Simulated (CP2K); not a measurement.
# SiNH3SF (SMILES N[SiH](F)[S]): MNDOD

Aim: the energy difference between two shapes of SiNH3SF at MNDOD, from 2 runs. 

Program for the calculation: CP2K 2026.2.

4 further runs of the same task are left out: 4 that didn't finish.

**1. The molecule**

SiNH3SF has 7 atoms, charge 0, and is taken as a doublet. SMILES: `N[SiH](F)[S]`. The shape is that of a GFN2-xTB optimisation. This is one conformer, not always the lowest.

Bond lengths: N1–Si2 1.713 Å, Si2–F3 1.604 Å, Si2–S4 2.130 Å, N1–H5 1.007 Å, N1–H6 1.005 Å, Si2–H7 1.443 Å. Angles: N1–Si2–F3 103.8°, N1–Si2–S4 113.2°, F3–Si2–S4 108.2°, N1–Si2–H7 112.4°, F3–Si2–H7 108.2°, S4–Si2–H7 110.7°, Si2–N1–H5 119.5°, Si2–N1–H6 121.3°, H5–N1–H6 111.2°.

**2. A single-point energy at MNDOD**

File gas.inp:

```
&GLOBAL
  PROJECT gas
  RUN_TYPE ENERGY
  PRINT_LEVEL MEDIUM
&END

&FORCE_EVAL
  METHOD QS
  &DFT
    MULTIPLICITY 2
    SPIN_POLARIZED T
    &QS
      METHOD MNDOD
      EPS_DEFAULT 1.0E-10
      &SE
        &COULOMB
          CUTOFF [angstrom] 50
          RC_RANGE [angstrom] 0
        &END
        &EXCHANGE
          CUTOFF [angstrom] 50
          RC_RANGE [angstrom] 0
        &END
      &END
    &END
    &POISSON
      PERIODIC NONE
      POISSON_SOLVER ANALYTIC
    &END
    &SCF
      SCF_GUESS ATOMIC
      EPS_SCF 1.0E-06
      MAX_SCF 40
      &OT
        MINIMIZER DIIS
        PRECONDITIONER FULL_ALL
      &END
      &OUTER_SCF
        EPS_SCF 1.0E-06
        MAX_SCF 5
      &END
    &END
    &PRINT
      &MOMENTS
        PERIODIC F
        REFERENCE COM
        MAX_MOMENT 1
      &END
      &MO_CUBES
        NLUMO 1
        NHOMO -1
        WRITE_CUBE F
      &END
      &HIRSHFELD OFF
      &END
    &END
  &END
  &SUBSYS
    &CELL
      ABC 15.3 14.5 14.9
      PERIODIC NONE
    &END
    &COORD
      SCALED T
      N    0.44291144   0.46014724   0.51709262
      Si   0.54566373   0.50641621   0.52417517
      F    0.53574477   0.58630931   0.59793691
      S    0.58852516   0.56789897   0.40206309
      H    0.39075392   0.49912241   0.53336980
      H    0.42770098   0.41369069   0.46957517
      H    0.60924608   0.44079276   0.55640336
    &END
  &END
&END
```

Run with:

```console
OMP_NUM_THREADS=1 cp2k.psmp -i gas.inp -o gas.out
```

The program printed:

```text
CP2K| version string:                                       CP2K version 2026.2
[...]
 GLOBAL| Method name                                                        CP2K
[...]
 GLOBAL| Run type                                                         ENERGY
[...]
                             - Atoms:                                          7
[...]
                             - Spherical basis functions:                     29
[...]
 Number of electrons:                                                         13
[...]
     1 OT DIIS     0.15E+00    0.0     0.15306368       -32.1418444992 -3.21E+01
[...]
    25 OT DIIS     0.15E+00    0.0     0.00000090       -36.9726204370 -2.08E-08
  *** SCF run converged in    25 steps ***
  Core-core repulsion energy [eV]:                           1414.84350948022666
  Core Hamiltonian energy [eV]:                             -1680.28630009937274
  Two-electron integral energy [eV]:                        -1481.26675254846486
  Electronic energy [eV]:                                   -2420.91967637360540
  Total energy [eV]:                                        -1006.07616689337863
  Atomic reference energy [eV]:                              1002.53630972468534
  Heat of formation [kcal/mol]:                               -81.63105202435509
[...]
 SE_DIPOLE| Moment [Debye]          1.77689334       0.82271323       0.61360622
 SE_DIPOLE| Derivative [a.u.]       0.00000000       0.00000000       0.00000000
 *** WARNING in qs_scf_post_se.F:140 :: Printing of MO cube files not ***
 *** implemented for Semi-Empirical method.                           ***
 ENERGY| Total FORCE_EVAL ( QS ) energy [hartree]            -36.972620436978445
[...]
```

It took 3.3 s on 1 thread of Intel Xeon Platinum 8259CL at 2.50GHz (Skylake/Cascade Lake), shared host; peak memory 0.19 GiB.

**3. The distorted shape, same level**

File job.inp:

```
&GLOBAL
 PROJECT job
 RUN_TYPE ENERGY
 PRINT_LEVEL MEDIUM
&END GLOBAL
&FORCE_EVAL
 METHOD QUICKSTEP
 &DFT
  MULTIPLICITY 2
  SPIN_POLARIZED T
  &QS
   METHOD MNDOD
   EPS_DEFAULT 1.0E-10
   &SE
    &COULOMB
     CUTOFF [angstrom] 50
     RC_RANGE [angstrom] 0
    &END COULOMB
    &EXCHANGE
     CUTOFF [angstrom] 50
     RC_RANGE [angstrom] 0
    &END EXCHANGE
   &END SE
  &END QS
  &POISSON
   PERIODIC NONE
   POISSON_SOLVER ANALYTIC
  &END POISSON
  &SCF
   SCF_GUESS ATOMIC
   EPS_SCF 1.0E-06
   MAX_SCF 40
   &OT
    MINIMIZER DIIS
    PRECONDITIONER FULL_ALL
   &END OT
   &OUTER_SCF
    EPS_SCF 1.0E-06
    MAX_SCF 5
   &END OUTER_SCF
  &END SCF
  &PRINT
   &MOMENTS
    PERIODIC F
    REFERENCE COM
    MAX_MOMENT 1
   &END MOMENTS
   &MO_CUBES
    NLUMO 1
    NHOMO -1
    WRITE_CUBE F
   &END MO_CUBES
   &HIRSHFELD OFF
   &END HIRSHFELD
  &END PRINT
 &END DFT
 &SUBSYS
  &CELL
   ABC 15.3 14.5 14.9
   PERIODIC NONE
  &END CELL
  &COORD
   SCALED T
   N    0.44268288   0.46030628   0.51297255
   Si   0.54482222   0.50984124   0.51927913
   F    0.53537150   0.58740621   0.59830946
   S    0.58847229   0.56908683   0.40169054
   H    0.39177549   0.50332083   0.53149987
   H    0.42628647   0.41259379   0.46645221
   H    0.60822451   0.44420834   0.55377027
  &END COORD
 &END SUBSYS
&END FORCE_EVAL
```

Run with:

```console
OMP_NUM_THREADS=1 cp2k.psmp job.inp > job.out
```

The program printed:

```text
CP2K| version string:                                       CP2K version 2026.2
[...]
 GLOBAL| Method name                                                        CP2K
[...]
 GLOBAL| Run type                                                         ENERGY
[...]
                             - Atoms:                                          7
[...]
                             - Spherical basis functions:                     29
[...]
 Number of electrons:                                                         13
[...]
     1 OT DIIS     0.15E+00    0.1     0.15310346       -32.1701169939 -3.22E+01
[...]
    21 OT DIIS     0.15E+00    0.0     0.00000100       -36.9748229569 -6.96E-09
  *** SCF run converged in    21 steps ***
  Core-core repulsion energy [eV]:                           1411.23433948149273
  Core Hamiltonian energy [eV]:                             -1679.77683903460684
  Two-electron integral energy [eV]:                        -1475.18720190984845
  Electronic energy [eV]:                                   -2417.37043998953141
  Total energy [eV]:                                        -1006.13610050803834
  Atomic reference energy [eV]:                              1002.53630972468534
  Heat of formation [kcal/mol]:                               -83.01315412145705
[...]
 SE_DIPOLE| Moment [Debye]          1.80932199       0.59502865       1.19191639
 SE_DIPOLE| Derivative [a.u.]       0.00000000       0.00000000       0.00000000
 *** WARNING in qs_scf_post_se.F:140 :: Printing of MO cube files not ***
 *** implemented for Semi-Empirical method.                           ***
 ENERGY| Total FORCE_EVAL ( QS ) energy [hartree]            -36.974822956886129
[...]
```

Run time: 3.3 s. Hardware: 1 thread of Intel Xeon Platinum 8259CL at 2.50GHz (Skylake/Cascade Lake), shared host; peak memory 0.19 GiB.

**4. Results**

Level: MNDOD.

| quantity | value |
| --- | --- |
| first shape: total energy | -36.97262 Eh |
| first shape: dipole moment | 2.05 D |
| first shape: heat of formation | -81.6 kcal/mol |
| distorted shape: total energy | -36.97482 Eh |
| distorted shape: dipole moment | 2.25 D |
| distorted shape: heat of formation | -83.0 kcal/mol |
| energy change with the atoms displaced | -0.060 eV |

With the atoms displaced the energy falls by 0.06 eV (5.8 kJ/mol). The first shape isn't relaxed at this level, so the change isn't measured from a minimum.
